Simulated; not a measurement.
# Mo3Os: a trial structure relaxed

Aim: relax Mo3Os from this start, Na3As type (P6_3/mmc, No. 194), and see where it ends.


Program: an electronic-structure code. Level of theory: DFT PBE, scalar-relativistic, plane waves, PAW. These are calculated values, not measurements.

## 1. The starting structure

The structure is hexagonal, space group P6_3/mmc (No. 194). The conventional cell has a = 4.436 Å, b = 4.436 Å, c = 7.749 Å, α = 90.00°, β = 90.00°, γ = 120.00°. Mo (site symmetry -6m2) is surrounded by 3 Os at 2.56 Å and 6 Mo at 2.87 Å. Around Mo (site symmetry 3m) lie 4 Os at 2.58 to 2.87 Å and 7 Mo at 2.58 to 2.87 Å. Around Os (site symmetry -6m2) lie 11 Mo at 2.56 to 2.87 Å.

Structure file:

```cif
data_structure
_symmetry_space_group_name_H-M 'P 1'
_symmetry_Int_Tables_number 1
_cell_length_a 4.4356
_cell_length_b 4.4356
_cell_length_c 7.7491
_cell_angle_alpha 90.000
_cell_angle_beta 90.000
_cell_angle_gamma 120.000
_cell_volume 132.03
loop_
_atom_site_label
_atom_site_type_symbol
_atom_site_fract_x
_atom_site_fract_y
_atom_site_fract_z
_atom_site_occupancy
Mo1 Mo 0.00000 0.00000 0.25000 1
Mo2 Mo 0.00000 0.00000 0.75000 1
Mo3 Mo 0.33333 0.66667 0.58330 1
Mo4 Mo 0.66667 0.33333 0.08330 1
Mo5 Mo 0.33333 0.66667 0.91670 1
Mo6 Mo 0.66667 0.33333 0.41670 1
Os1 Os 0.33333 0.66667 0.25000 1
Os2 Os 0.66667 0.33333 0.75000 1
```

## 2. Quick check of gap, pressure and forces

Input file input.yaml:

```yaml
crystal:
  lattice:
    - [4.4355753523, 0.0, 0.0]
    - [-2.2177876762, 3.8413209356, 0.0]
    - [0.0, 0.0, 7.7490596643]
  atoms:
    - { symbol: Mo, position: [0.0, 0.0, 0.25] }
    - { symbol: Mo, position: [0.0, 0.0, 0.75] }
    - { symbol: Mo, position: [0.3333333333, 0.6666666667, 0.5833] }
    - { symbol: Mo, position: [0.6666666667, 0.3333333333, 0.0833] }
    - { symbol: Mo, position: [0.3333333333, 0.6666666667, 0.9167] }
    - { symbol: Mo, position: [0.6666666667, 0.3333333333, 0.4167] }
    - { symbol: Os, position: [0.3333333333, 0.6666666667, 0.25] }
    - { symbol: Os, position: [0.6666666667, 0.3333333333, 0.75] }
basis:
  ecutwfc: 420
kpoints:
  mp_grid: { grid: [6, 6, 4] }
hamiltonian:
  xc: pbe
scf:
  occupations: { method: gaussian, width: 0.1 }
  lower_state_search: "off"
output:
  forces: true
  stress: true
  eigenvalues: true
```

Run with:

```sh
$ dft run input.yaml --threads 1 --pin off --max-ram 2560MiB --backend cpu --events-out ev --progress --plain --runs-dir out
```

The log of the run, cut to the lines that bear on the results:

```text
Warning: RAYON_NUM_THREADS=1 ignored (pool sized by the plan → 1); use --threads N
[...]
Pseudopotentials: kind: paw
Pseudopotential: Mo, paw, valence charge 14, recommended cutoff 420 eV (normal), Mo.paw
Pseudopotential: Os, paw, valence charge 16, recommended cutoff 420 eV (normal), Os.paw
Functional definition: PBE
[...]
Crystal: 8 atoms, lattice volume = 132.032 Å³
Basis set: ecut = 420 eV, 2599 PW (Γ), exchange–correlation on 60×60×108 points (8 copies of the dense FFT grid, shifted against one another)
Bands: 70, of which v1, the nominal top of the filled ones, is band 58 counted from 1 (57 counted from 0)
Symmetry: 24 space group operations
Space group: P63/mmc (ITA 194), of the structure as read, at distance tolerance 5.1e-5 Å
[...]
Entropy (-TS):   -0.040000 eV (-5.000 meV/atom)
Fermi energy:    20.037084 eV
[...]
--- Forces (eV/Å), atoms counted from 1 ---
  atom   1  Mo     0.00000000     0.00000000     0.00000000
  atom   2  Mo    -0.00000000    -0.00000000     0.00000000
  atom   3  Mo    -0.00000000    -0.00000000    -1.69801394
  atom   4  Mo    -0.00000000     0.00000000    -1.69801394
  atom   5  Mo    -0.00000000    -0.00000000     1.69801394
  atom   6  Mo    -0.00000000     0.00000000     1.69801394
  atom   7  Os    -0.00000000     0.00000000     0.00000000
  atom   8  Os     0.00000000    -0.00000000     0.00000000
[...]
--- Stress (GPa, compression-positive) ---
        1.647110      -0.000000       0.000000
       -0.000000       1.647110       0.000000
        0.000000       0.000000      -1.741167
  P = ⅓ Tr σ = 0.5177 GPa (5.177 kbar)
--- Band table (eV; the first three rows and the last of 21) ---
[...]
```

It took 4.3 s on 1 thread of Intel Xeon 6975P-C (Granite Rapids), shared host; peak memory 0.5 GiB.

Read-out: pressure 0.5 GPa, largest force 1.70 eV/Å, gap on this mesh none (metal). With stress or forces this large, a rough relaxation on a coarse mesh goes ahead of the careful one.

(Continued in part 2 of 3.)
